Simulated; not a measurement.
# EuCo2P2: the cost of one run

Method: DFT PBE+U (U_eff = 6 eV on Eu 4f), scalar-relativistic, plane waves, PAW.

These runs use a low cutoff (300 eV) and a coarse mesh on purpose, to show what cheap settings give: their numbers aren't properties of the material.

### 1 The starting structure

Symmetry: I4/mmm, No. 139, tetragonal system. The conventional cell has a = 3.760 Å, b = 3.760 Å, c = 11.337 Å, α = 90.00°, β = 90.00°, γ = 90.00°. Eu (site symmetry 4/mmm) is surrounded by 8 P at 3.12 Å and 8 Co at 3.40 Å. Co (site symmetry -4m2) has 4 P at 2.23 Å as nearest neighbours. P (site symmetry 4mm) has 4 Co at 2.23 Å and 4 Eu at 3.12 Å as nearest neighbours.

As a file:

```cif
data_structure
_symmetry_space_group_name_H-M 'I4/mmm'
_symmetry_Int_Tables_number 139
_cell_length_a 3.7597
_cell_length_b 3.7597
_cell_length_c 11.3369
_cell_angle_alpha 90.000
_cell_angle_beta 90.000
_cell_angle_gamma 90.000
_cell_volume 160.25
loop_
_atom_site_label
_atom_site_type_symbol
_atom_site_symmetry_multiplicity
_atom_site_Wyckoff_symbol
_atom_site_fract_x
_atom_site_fract_y
_atom_site_fract_z
_atom_site_occupancy
Eu1 Eu 2 a 0.00000 0.00000 0.00000 1
Co1 Co 4 d 0.00000 0.50000 0.25000 1
P1 P 4 e 0.00000 0.00000 0.35580 1
```

Starting moments: Eu 7.00; Co 1.50 μB.

### 2 First run, at the start cell

The input, input.yaml:

```yaml
crystal:
  lattice:
    - [-1.87985, 1.87985, 5.66845]
    - [1.87985, -1.87985, 5.66845]
    - [1.87985, 1.87985, -5.66845]
  atoms:
    - { symbol: Eu, position: [0.0, 0.0, 0.0], spin: 7.0 }
    - { symbol: Co, position: [0.75, 0.25, 0.5], spin: 1.5 }
    - { symbol: Co, position: [0.25, 0.75, 0.5], spin: 1.5 }
    - { symbol: P, position: [0.3558, 0.3558, 0.0] }
    - { symbol: P, position: [0.6442, 0.6442, 0.0] }
basis:
  ecutwfc: 300
  ecutrho_ratio: 4
kpoints:
  mp_grid: { grid: [5, 5, 5] }
hamiltonian:
  xc: pbe
  hubbard: { sites: [{ species: Eu, l: f, u_eff: 6.0 }] }
scf:
  occupations: { method: gaussian, width: 0.05 }
output:
  forces: true
  stress: true
  eigenvalues: true
  populations: true
  hubbard: { sites: [{ species: Eu, l: f }] }
magnetization:
  spin_polarized: true
```

Run with:

```sh
$ dft run input.yaml --threads 2 --pin off --max-ram 5120MiB --backend cpu --events-out ev --progress --plain --runs-dir out
```

What time and memory should one allow on 2 threads of Arm Neoverse V1, shared host?

About 13 s, with a peak of 0.43 GiB.
